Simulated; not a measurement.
# Cd2TeO (ordered alloy on zincblende lattice): Wannier functions and tight-binding models

Aim: build maximally localised Wannier functions for Cd2TeO (ordered alloy on zincblende lattice) from several sets of trial orbitals, and check spreads and centres, and how well the models interpolate the bands. Plan: PBE, anion s p, 4×4×4; PBE, anion s p, 4×4×2; PBE, anion s p, 6×6×4; PBE, anion p, 4×4×4; PBE, metal d and anion p, 4×4×4; PBE, metal d and anion p, disentangled, 4×4×4; PBE, metal d, 4×4×4; r2SCAN, anion s p, 4×4×4; r2SCAN, metal d and anion p, 4×4×4; r2SCAN, metal d, 4×4×4 (level, trial orbitals, Wannier mesh).

Program: an electronic-structure code. Level of theory: plane waves, PAW. These are calculated values, not measurements.

### 1 Starting point

The structure is tetragonal, space group P-4m2 (No. 115). The conventional cell has a = 4.205 Å, b = 4.205 Å, c = 5.401 Å, α = 90.00°, β = 90.00°, γ = 90.00°. O (site symmetry -4m2) is surrounded by 4 Cd at 2.27 Å. Cd (site symmetry 2mm) is surrounded by 2 O at 2.27 Å and 2 Te at 2.79 Å. Te (site symmetry -4m2) has 4 Cd at 2.79 Å as nearest neighbours.

As a file:

```cif
data_structure
_symmetry_space_group_name_H-M 'P 1'
_symmetry_Int_Tables_number 1
_cell_length_a 4.2051
_cell_length_b 4.2051
_cell_length_c 5.4007
_cell_angle_alpha 90.000
_cell_angle_beta 90.000
_cell_angle_gamma 90.000
_cell_volume 95.50
loop_
_atom_site_label
_atom_site_type_symbol
_atom_site_fract_x
_atom_site_fract_y
_atom_site_fract_z
_atom_site_occupancy
O1 O 0.00000 0.00000 0.00000 1
Cd1 Cd 0.00000 0.50000 0.83989 1
Te1 Te 0.50000 0.50000 0.50000 1
Cd2 Cd 0.50000 0.00000 0.16011 1
```

Cell and atoms come from an earlier r2SCAN relaxation. No run includes spin-orbit coupling, which matters for Te.

### 2 PBE, anion s p, 4×4×4

Input file input.yaml:

```yaml
crystal:
  lattice:
    - [4.2051349867, 0.0, 0.0]
    - [0.0, 4.2051349867, 0.0]
    - [0.0, 0.0, 5.4007120652]
  atoms:
    - { symbol: O, position: [0.0, 0.0, 0.0] }
    - { symbol: Cd, position: [0.0, 0.5, 0.8398944457] }
    - { symbol: Te, position: [0.5, 0.5, 0.5] }
    - { symbol: Cd, position: [0.5, 0.0, 0.1601055543] }
kpoints:
  mp_grid: { grid: [6, 6, 4] }
  band_path:
    path:
      - [[0.0, 0.0, 0.0], [2.255027484824e-51, 0.5, 4.302148547861e-67], [0.5, 0.5, 3.474168217366e-33], [0.0, 0.0, 0.0], [-1.335418991916e-49, 4.482923325496e-84, 0.5], [-1.335418991916e-49, 0.5, 0.5], [0.5, 0.5, 0.5], [-1.335418991916e-49, 4.482923325496e-84, 0.5]]
      - [[2.255027484824e-51, 0.5, 4.302148547861e-67], [-1.335418991916e-49, 0.5, 0.5]]
      - [[0.5, 0.5, 3.474168217366e-33], [0.5, 0.5, 0.5]]
    npoints: 10
hamiltonian:
  xc: pbe
scf:
  occupations: { method: fermi_dirac, width: 0.02 }
  n_extra_bands: 6
output:
  forces: false
  stress: false
  eigenvalues: true
  wannier:
    kmesh: [4, 4, 4]
    projections:
      - { species: O, l: s, shell: 2 }
      - { species: O, l: p, shell: 2 }
      - { species: Te, l: s, shell: 5 }
      - { species: Te, l: p, shell: 5 }
    minimise: true
    write_hr: true
    conv_tol: 1.0e-08
    max_iter: 3000
```

Run with:

```sh
$ dft run input.yaml --threads 4 --pin off --max-ram 3686MiB --backend cpu --events-out ev --progress --plain --runs-dir out
```

What it wrote:

```text
Warning: RAYON_NUM_THREADS=4 ignored (pool sized by the plan → 4); use --threads N
scf.n_extra_bands = 6 over 31 filled bands (N_el = 62.0): the run solves 37 bands
Engine: dft, aarch64-unknown-linux-gnu
Pseudopotentials: kind: paw
Pseudopotential: O, paw, valence charge 6, recommended cutoff 420 eV (normal), O.paw
Pseudopotential: Cd, paw, valence charge 20, recommended cutoff 420 eV (normal), Cd.paw
Pseudopotential: Te, paw, valence charge 16, recommended cutoff 420 eV (normal), Te.paw
Functional definition: PBE
  parameter kappa = 0.804
  parameter beta = 0.06672455060314922
  exchange = pbe_x(kappa = kappa, mu = beta*pi^2/3)
  correlation = pbe_c(beta = beta)
Crystal: 4 atoms, lattice volume = 95.502 Å³
Basis set: ecut = 420 eV, 1839 PW (Γ)
Bands: 37, of which v1, the nominal top of the filled ones, is band 31 counted from 1 (30 counted from 0)
Symmetry: 8 space group operations
Space group: P-4m2 (ITA 115), of the structure as read, at distance tolerance 4.6e-5 Å
k-points: 30 of 144 (time reversal used)
Non-local potential: O, projectors of the file, l = 0: 2, l = 1: 2, l = 2: 1
Non-local potential: Cd, projectors of the file, l = 0: 3, l = 1: 2, l = 2: 2, l = 3: 1
Non-local potential: Te, projectors of the file, l = 0: 2, l = 1: 2, l = 2: 2, l = 3: 2
PAW form: soft (Blöchl's): semilocal exchange-correlation on the pseudo side does not see the compensation charge
PAW one-centre angular grid: O, 110 points (default); XC on 64 Gauss nodes
PAW one-centre angular grid: Cd, 590 points (default); XC on 64 Gauss nodes
PAW one-centre angular grid: Te, 590 points (default); XC on 64 Gauss nodes
Initial density: superposition of atomic densities (neutral atoms: chi_scale 0, normalization atom), corrected by the library's trained network
Initial wavefunctions: pseudopotential atomic-orbital guess
Functional: x = pbe(κ = 0.804, μ = 0.2195149727645171), c = pbe(β = 0.06672455060314922)
SCF iter   1: F=—  HF=-24056.037211 eV  |F-HF|=—  |Δ(HF+E_count)|=         —  Δρ=1.82e-3  dr2=6.00e-3  ethr=1.77e-3  ⟨swp⟩=6.7  Hψ=4429  notcnv=0
preconditioner: auto → Resta (q_TF=auto, 2.539 Å⁻¹)  ε∞=4.9  [insulator: Δε(μ)=0.225 eV  Ē_g=11.617 eV  σ=0.020 eV  W_gap=0.57  n_scr=28 (ndim 8)  ℏωp=22.8 eV  f_vac=0.112  D(μ)=0.43/eV (n_scr^D=0)  ε∞_Penn≈4.9]
SCF iter   2: F=—  HF=-24056.036705 eV  |F-HF|=—  |Δ(HF+E_count)|=   5.06e-4  Δρ=1.07e-3  dr2=1.71e-3  ethr=9.68e-6  ⟨swp⟩=2.0  Hψ=2021  notcnv=0  defer=45
SCF iter   3: F=—  HF=-24056.036508 eV  |F-HF|=—  |Δ(HF+E_count)|=   1.97e-4  Δρ=8.99e-4  dr2=1.02e-3  ethr=2.76e-6  ⟨swp⟩=2.0  Hψ=1728  notcnv=0  defer=45
SCF iter   4: F=—  HF=-24056.036336 eV  |F-HF|=—  |Δ(HF+E_count)|=   1.72e-4  Δρ=1.88e-4  dr2=5.18e-5  ethr=1.64e-6  ⟨swp⟩=2.0  Hψ=1619  notcnv=0  defer=45
SCF iter   5: F=—  HF=-24056.036371 eV  |F-HF|=—  |Δ(HF+E_count)|=   3.58e-5  Δρ=8.26e-5  dr2=1.04e-5  ethr=8.36e-8  ⟨swp⟩=2.0  Hψ=1321  notcnv=0  defer=45
SCF iter   6: F=—  HF=-24056.036377 eV  |F-HF|=—  |Δ(HF+E_count)|=   5.94e-6  Δρ=2.77e-5  dr2=1.04e-6  ethr=1.67e-8  ⟨swp⟩=2.0  Hψ=1575  notcnv=0  defer=45
SCF iter   7: F=—  HF=-24056.036379 eV  |F-HF|=—  |Δ(HF+E_count)|=   1.37e-6  Δρ=1.26e-5  dr2=1.62e-7  ethr=1.68e-9  ⟨swp⟩=2.0  Hψ=1576  notcnv=0  defer=45
SCF iter   8: F=-24056.036379 eV  HF=-24056.036379 eV  |F-HF|=3.94e-8  |Δ(HF+E_count)|=   2.43e-7  Δρ=4.24e-6  dr2=2.01e-8  ethr=1.61e-10  ⟨swp⟩=7.6  Hψ=3284  notcnv=0
SCF 1 converged in 8 iterations: F = -24056.036379 eV  dr2 = 2.01e-8
NSCF: frozen V_eff on 93 k-points
NSCF: frozen V_eff on 21 k-points
the Wannier pass solved 21 of the 64 points of its mesh, and has the states at the others by symmetry: states obtained by the crystal's operations at points that were solved too leave a residual of 3.80e-13 eV (read by the count's bands and the next), within 8.33e-6 eV
NSCF: frozen V_eff on 21 k-points
the Wannier pass solved 21 of the 64 points of its mesh, and has the states at the others by symmetry: states obtained by the crystal's operations at points that were solved too leave a residual of 3.42e-13 eV (read by the count's bands and the next), within 8.33e-6 eV
SCF converged after 8 iterations
Free energy (F): -24056.036379 eV
Harris-Foulkes:  -24056.036379 eV  (|F-HF|=3.94e-8)
Internal energy: -24056.035800 eV  (E = F + TS)
E sigma→0 (E₀):  -24056.036089 eV
Entropy (-TS):   -0.000579 eV (-0.145 meV/atom)
Fermi energy:    8.981965 eV
--- Per-component energies (eV) ---
  E_band       = -1211.489274
  E_kinetic    = 1363.467490
  E_local      = -8929.812098  (includes V_loc(G=0)·N_el)
  E_nonlocal   = -193.514837
  E_hartree    = 4343.266474
  E_xc         = -550.691687
  E_vxc        = -640.391743  (∫ρ·V_xc dr)
  E_paw        = -12987.950208  (= ΣΔE_a)
  E_vpaw       = -1497.768975  (= ΣTr[D̂ρ^β])
  E_aug_tail   = 0.002181  (compensation charges beyond the density's cutoff)
  E_ewald      = -7100.803115
  E_smearing   = -0.000579  (= −TS)
  E_closure    = 0.000000  (closes the sum)
  Σ components = -24056.036379   (vs F -24056.036379, Δ=0.00e0)
--- Band table (eV; the first three rows and the last of 30) ---
  k-point 0: bands = ["-92.9617", "-92.9614", "-54.1089", "-54.1089", "-54.0667", "-54.0646", "-53.9330", "-53.9330", "-27.0340", "-27.0172", "-27.0172", "-26.9402", "-26.9313", "-8.3535", "-2.1619", "0.6966", "0.6966", "0.7972", "0.9032", "0.9751", "0.9854", "1.0425", "1.0425", "1.3192", "1.7814", "5.1493", "6.0787", "6.0787", "7.9604", "8.3105", "8.8142", "8.8142", "12.5162", "12.8844", "16.1782", "16.1782", "16.2547"]
  k-point 1: bands = ["-92.9617", "-92.9614", "-54.1089", "-54.1089", "-54.0667", "-54.0646", "-53.9330", "-53.9330", "-27.0340", "-27.0172", "-27.0172", "-26.9402", "-26.9313", "-8.3513", "-2.0929", "0.7164", "0.7164", "0.7882", "0.8518", "0.9880", "1.0027", "1.0027", "1.0324", "1.3165", "1.5735", "5.0866", "6.1896", "6.1896", "7.2644", "8.7627", "8.7627", "9.8723", "12.7035", "13.0003", "14.9275", "15.2202", "15.2202"]
  k-point 2: bands = ["-92.9617", "-92.9614", "-54.1089", "-54.1089", "-54.0667", "-54.0647", "-53.9330", "-53.9330", "-27.0340", "-27.0172", "-27.0172", "-26.9402", "-26.9313", "-8.3491", "-2.0175", "0.7312", "0.7428", "0.7428", "0.8504", "0.9566", "0.9566", "0.9905", "1.1047", "1.3139", "1.3501", "5.0321", "6.3078", "6.3078", "7.0507", "8.7031", "8.7031", "11.5409", "12.4470", "13.2791", "13.8711", "14.6935", "14.6935"]
  k-point 29: bands = ["-92.9615", "-92.9615", "-54.1110", "-54.1072", "-54.0657", "-54.0657", "-53.9356", "-53.9311", "-27.0328", "-27.0176", "-27.0176", "-26.9372", "-26.9322", "-8.1706", "-1.6758", "0.7082", "0.7582", "0.7582", "1.0571", "1.0571", "1.0993", "1.0993", "1.2277", "1.3561", "1.8867", "4.7495", "4.7495", "5.9878", "6.4818", "6.5703", "6.5703", "12.2725", "12.2725", "13.4769", "14.9864", "15.0193", "16.6399"]
Wannier search: line search 1 of at most 3000: gauge-dependent spread (as the search counts it) 2.8902244 Å², largest recent change 2.5e-1 Å² and fall left 1.3e-3 Å² against conv_tol 1.0e-8 Å², 0 stops escaped
```

It took 11 s on 4 threads of Arm Neoverse V1, shared host; peak memory 0.46 GiB.

wannier.win, as written (k points left out):

```
! dft wannier90 interface
! projections by site (counted from 0) and shell: 0 2S, 0 2P, 2 5S, 2 5P
! states of the run's bands (counted from 1): 14-15, combinations of 26-32
! their least projectability: 0.7028
num_bands = 8
num_wann  = 8
num_iter  = 2000
conv_tol = 1e-8
conv_window = 5
guiding_centres = true
write_hr = true

begin unit_cell_cart
Ang
  4.2051349867  0.0  0.0
  0.0  4.2051349867  0.0
  0.0  0.0  5.4007120652
end unit_cell_cart

begin atoms_frac
O  0.0  0.0  0.0
Cd  0.0  0.5  0.8398944457
Te  0.5  0.5  0.5
Cd  0.5  0.0  0.1601055543
end atoms_frac

mp_grid = 4 4 4
```

wannier.win names the bands that the functions span: 14-15, combinations of 26-32 (counted from 1; 31 are filled by count, though the bands overlap). Combinations are drawn from entangled bands, so such a model needn't follow any one band.

The head of wannier.spreads.toml:

```toml
omega_i_ang2 = 15.471167858430107
omega_d_ang2 = 0.006522645749701237
omega_od_ang2 = 0.872031129311901
omega_total_ang2 = 16.349721633491708
least_projectability = 0.7027546512467836
b_vectors_match_mmn = true
n_iter = 23
converged = true
rejected_fitted_steps = 0
```

The functions (centres in Å, on-site energies from the highest level of the last filled band):

```tsv
n	x	y	z	spread (Å²)	on-site (eV)	nearest atoms	distance (Å)
1	0.000	0.318	-0.229	1.395	-6.403	O1	0.39
2	0.318	0.000	0.229	1.395	-6.403	O1	0.39
3	-0.318	0.000	0.229	1.395	-6.403	O1	0.39
4	0.000	-0.318	-0.229	1.395	-6.403	O1	0.39
5	1.525	2.103	3.110	2.692	-4.297	Te3	0.71
6	2.103	2.680	2.290	2.692	-4.297	Te3	0.71
7	2.680	2.103	3.110	2.692	-4.297	Te3	0.71
8	2.103	1.525	2.290	2.692	-4.297	Te3	0.71
```

The largest hoppings ⟨m, 0|H|n, R⟩, one of each Hermitian pair (signs follow the phases of the functions):

```tsv
m	n	R	distance (Å)	t (eV)
2	4	0 0 0	0.64	3.764
3	4	0 0 0	0.64	-3.764
1	2	0 0 0	0.64	-3.764
1	3	0 0 0	0.64	3.764
2	3	0 0 0	0.64	3.298
1	4	0 0 0	0.64	3.298
6	8	0 0 0	1.16	-2.445
5	7	0 0 0	1.16	-2.445
```

Interpolated bands at the corners of the path, eV from the highest level of the last filled band:

```tsv
point	e1	e2	e3	e4	e5	e6	e7	e8
Γ	-17.33	-11.14	-3.83	-2.90	-2.90	-0.67	-0.16	-0.16
X	-17.24	-10.84	-3.83	-3.83	-2.40	-2.17	-2.01	-0.18
M	-17.15	-10.59	-4.43	-4.43	-2.38	-1.80	-1.80	-1.38
Γ	-17.33	-11.14	-3.83	-2.90	-2.90	-0.67	-0.16	-0.16
Z	-17.33	-10.99	-3.94	-2.67	-2.67	-1.93	-0.27	-0.27
R	-17.24	-10.82	-5.34	-4.09	-2.39	-1.19	-1.14	0.00
A	-17.15	-10.65	-4.23	-4.23	-2.99	-2.50	-2.41	-2.41
Z	-17.33	-10.99	-3.94	-2.67	-2.67	-1.93	-0.27	-0.27
X	-17.24	-10.84	-3.83	-3.83	-2.40	-2.17	-2.01	-0.18
R	-17.24	-10.82	-5.34	-4.09	-2.39	-1.19	-1.14	0.00
M	-17.15	-10.59	-4.43	-4.43	-2.38	-1.80	-1.80	-1.38
A	-17.15	-10.65	-4.23	-4.23	-2.99	-2.50	-2.41	-2.41
```

Along the path each interpolated band stays within 0.00, 0.01, 0.12, 0.09, 0.05, 0.41, 0.14, 0.07 eV of the nearest computed level, from the lowest band up.

### 3 PBE, anion s p, 4×4×2

Edit input.yaml of step 2 so:

```diff
@@ -28,3 +28,3 @@
   wannier:
-    kmesh: [4, 4, 4]
+    kmesh: [4, 4, 2]
     projections:
```

Run with:

```sh
$ dft run input.yaml --threads 4 --pin off --max-ram 3686MiB --backend cpu --events-out ev --progress --plain --runs-dir out
```

What it wrote, shortened:

```text
Warning: RAYON_NUM_THREADS=4 ignored (pool sized by the plan → 4); use --threads N
scf.n_extra_bands = 6 over 31 filled bands (N_el = 62.0): the run solves 37 bands
[...]
[... 4 set-up lines as earlier in the session ...]
[...]
SCF converged after 8 iterations
Free energy (F): -24056.036379 eV
[...]
E sigma→0 (E₀):  -24056.036089 eV
Entropy (-TS):   -0.000579 eV (-0.145 meV/atom)
Fermi energy:    8.981965 eV
[...]
--- Band table (eV; the first three rows and the last of 30) ---
[...]
Wannier search: line search 1 of at most 3000: gauge-dependent spread (as the search counts it) 2.8311652 Å², largest recent change 1.9e-1 Å² and fall left 1.2e-3 Å² against conv_tol 1.0e-8 Å², 0 stops escaped
```

Run time: 11 s. Hardware: 4 threads of Arm Neoverse V1, shared host; peak memory 0.46 GiB.

wannier.win names the bands that the functions span: 14-15, combinations of 26-32 (counted from 1; 31 are filled by count, though the bands overlap). Combinations are drawn from entangled bands, so such a model needn't follow any one band.

The head of wannier.spreads.toml:

```toml
omega_i_ang2 = 14.37443884450984
omega_d_ang2 = 0.007979070000233634
omega_od_ang2 = 0.9004341132159154
omega_total_ang2 = 15.282852027725989
least_projectability = 0.7083277779998578
b_vectors_match_mmn = true
n_iter = 23
converged = true
rejected_fitted_steps = 2
```

The functions (centres in Å, on-site energies from the highest level of the last filled band):

```tsv
n	x	y	z	spread (Å²)	on-site (eV)	nearest atoms	distance (Å)
1	0.000	-0.318	-0.227	1.340	-6.402	O1	0.39
2	-0.318	0.000	0.227	1.340	-6.402	O1	0.39
3	0.318	0.000	0.227	1.340	-6.402	O1	0.39
4	0.000	0.318	-0.227	1.340	-6.402	O1	0.39
5	2.103	2.682	2.261	2.481	-4.291	Te3	0.73
6	1.524	2.103	3.140	2.481	-4.291	Te3	0.73
7	2.682	2.103	3.140	2.481	-4.291	Te3	0.73
8	2.103	1.524	2.261	2.481	-4.291	Te3	0.73
```

Along the path each interpolated band stays within 0.00, 0.02, 0.12, 0.09, 0.08, 0.56, 0.14, 0.11 eV of the nearest computed level, from the lowest band up.

### 4 PBE, anion s p, 6×6×4

Edit input.yaml of step 3 so:

```diff
@@ -28,3 +28,3 @@
   wannier:
-    kmesh: [4, 4, 2]
+    kmesh: [6, 6, 4]
     projections:
```

Run with:

```sh
$ dft run input.yaml --threads 4 --pin off --max-ram 3686MiB --backend cpu --events-out ev --progress --plain --runs-dir out
```

What it wrote, shortened:

```text
Warning: RAYON_NUM_THREADS=4 ignored (pool sized by the plan → 4); use --threads N
scf.n_extra_bands = 6 over 31 filled bands (N_el = 62.0): the run solves 37 bands
[...]
[... 4 set-up lines as earlier in the session ...]
[...]
SCF converged after 8 iterations
Free energy (F): -24056.036379 eV
[...]
E sigma→0 (E₀):  -24056.036089 eV
Entropy (-TS):   -0.000579 eV (-0.145 meV/atom)
Fermi energy:    8.981965 eV
[...]
--- Band table (eV; the first three rows and the last of 30) ---
[...]
Wannier search: line search 1 of at most 3000: gauge-dependent spread (as the search counts it) 2.9572221 Å², largest recent change 3.0e-1 Å² and fall left 9.8e-4 Å² against conv_tol 1.0e-8 Å², 0 stops escaped
```

It took 14 s on 4 threads of Arm Neoverse V1, shared host; peak memory 0.51 GiB.

wannier.win names the bands that the functions span: 14-15, combinations of 26-32 (counted from 1; 31 are filled by count, though the bands overlap). Combinations are drawn from entangled bands, so such a model needn't follow any one band.

The head of wannier.spreads.toml:

```toml
omega_i_ang2 = 16.28469464815555
omega_d_ang2 = 0.006500416665948354
omega_od_ang2 = 0.8244762478787862
omega_total_ang2 = 17.115671312700286
least_projectability = 0.705210939417948
b_vectors_match_mmn = true
n_iter = 24
converged = true
rejected_fitted_steps = 1
```

The functions (centres in Å, on-site energies from the highest level of the last filled band):

```tsv
n	x	y	z	spread (Å²)	on-site (eV)	nearest atoms	distance (Å)
1	-0.315	0.000	0.229	1.447	-6.403	O1	0.39
2	0.000	0.315	-0.229	1.447	-6.403	O1	0.39
3	0.315	0.000	0.229	1.447	-6.403	O1	0.39
4	0.000	-0.315	-0.229	1.447	-6.403	O1	0.39
5	2.671	2.103	3.110	2.832	-4.302	Te3	0.70
6	2.103	1.534	2.290	2.832	-4.302	Te3	0.70
7	1.534	2.103	3.110	2.832	-4.302	Te3	0.70
8	2.103	2.671	2.290	2.832	-4.302	Te3	0.70
```

Along the path each interpolated band stays within 0.00, 0.00, 0.05, 0.06, 0.02, 0.41, 0.17, 0.03 eV of the nearest computed level, from the lowest band up.

[end of part 1 of 4]
